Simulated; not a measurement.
What does this script print? It uses an electronic-structure code, Python API.

Input file `input.yaml`:
```yaml
crystal:
  periodic: [false, false, false]
  atoms:
    - { symbol: O, position_ang: [-1.2786, 1.6227, -0.9237] }
    - { symbol: C, position_ang: [-0.4653, 0.9212, -0.1251] }
    - { symbol: "N", position_ang: [-0.4804, -0.4613, -0.5949] }
    - { symbol: Ge, position_ang: [0.7723, -1.4423, 0.5148] }
    - { symbol: H, position_ang: [-1.2979, 2.5899, -0.606] }
    - { symbol: H, position_ang: [0.5638, 1.374, -0.1809] }
    - { symbol: H, position_ang: [-0.7958, 0.9693, 0.9325] }
    - { symbol: H, position_ang: [0.0071, -0.4645, -1.5471] }
    - { symbol: H, position_ang: [0.1757, -1.4067, 2.0183] }
    - { symbol: H, position_ang: [2.1241, -0.8404, 0.4926] }
    - { symbol: H, position_ang: [0.7405, -2.9189, 0.0399] }
basis:
  gaussian: { orbitals: def2-SVP }
hamiltonian:
  xc: b3lyp
output:
  forces: true
```

`ch7geno_deck.py`
```python
import dft as az
import numpy as np

session = az.Session.from_deck('input.yaml')
summary = session.plan(threads=1).execute().report

for key in ('converged', 'free_energy_ev', 'reference_energy_ev', 'n_frozen', 'n_occupied', 'n_virtual'):
    print(f'{key:22s} {summary[key]}')
symbols = ['O', 'C', 'N', 'Ge', 'H', 'H', 'H', 'H', 'H', 'H', 'H']
state = summary['mean_field']['state']
print(f'mean field: {state["energy"]["hartree"]:.7f} Ha, <S^2> = {abs(state["spin_squared"]):.4f}, stability: {state.get("stability", {}).get("kind")}')

forces = np.array(summary['forces_ev_ang'])
print('largest force', round(float(np.linalg.norm(forces, axis=1).max()), 4), 'eV/A, rms', round(float(np.sqrt((forces ** 2).mean())), 4))
charges = summary['charge_distribution']
dipole = np.array(charges['dipole_moment_e_ang']) * 4.803205
print('dipole (D): {:.3f} {:.3f} {:.3f}, length {:.3f}'.format(*dipole, np.linalg.norm(dipole)))
print('atom  Mulliken   Lowdin')
for symbol, m, l in zip(symbols, charges['mulliken_charges_e'], charges['lowdin_charges_e']):
    print(f'{symbol:4s} {m:9.3f} {l:8.3f}')
```

```console
$ python ch7geno_deck.py
converged              True
free_energy_ev         -61196.01752438753
reference_energy_ev    -61196.01752438753
n_frozen               0
n_occupied             [30, 30]
n_virtual              [79, 79]
mean field: -2248.9121639 Ha, <S^2> = 0.0000, stability: minimum
largest force 4.3136 eV/A, rms 1.1619
dipole (D): 1.811 1.448 0.626, length 2.402
atom  Mulliken   Lowdin
O       -0.278    0.084
C        0.240   -0.067
N       -0.387   -0.000
Ge       0.408    0.178
H        0.182    0.031
H       -0.035   -0.047
H       -0.007   -0.033
H        0.126    0.033
H       -0.083   -0.052
H       -0.095   -0.074
H       -0.071   -0.053
```

Notes:
- Total energies depend on the basis set; only differences at equal settings carry meaning.
- The geometry is a force-field or estimated start, not a minimum of this method, and the basis set is short of its limit.
- The Löwdin charges here are taken after orthogonalising the functions within each atom; they differ from plain Löwdin charges, and their signs can be unphysical.
- Timing: 9.5 s on 1 thread of Arm Neoverse N1, on a shared host, peak memory 0.28 GiB.

(Lines on the test bed's own set-up are left out of the output.)
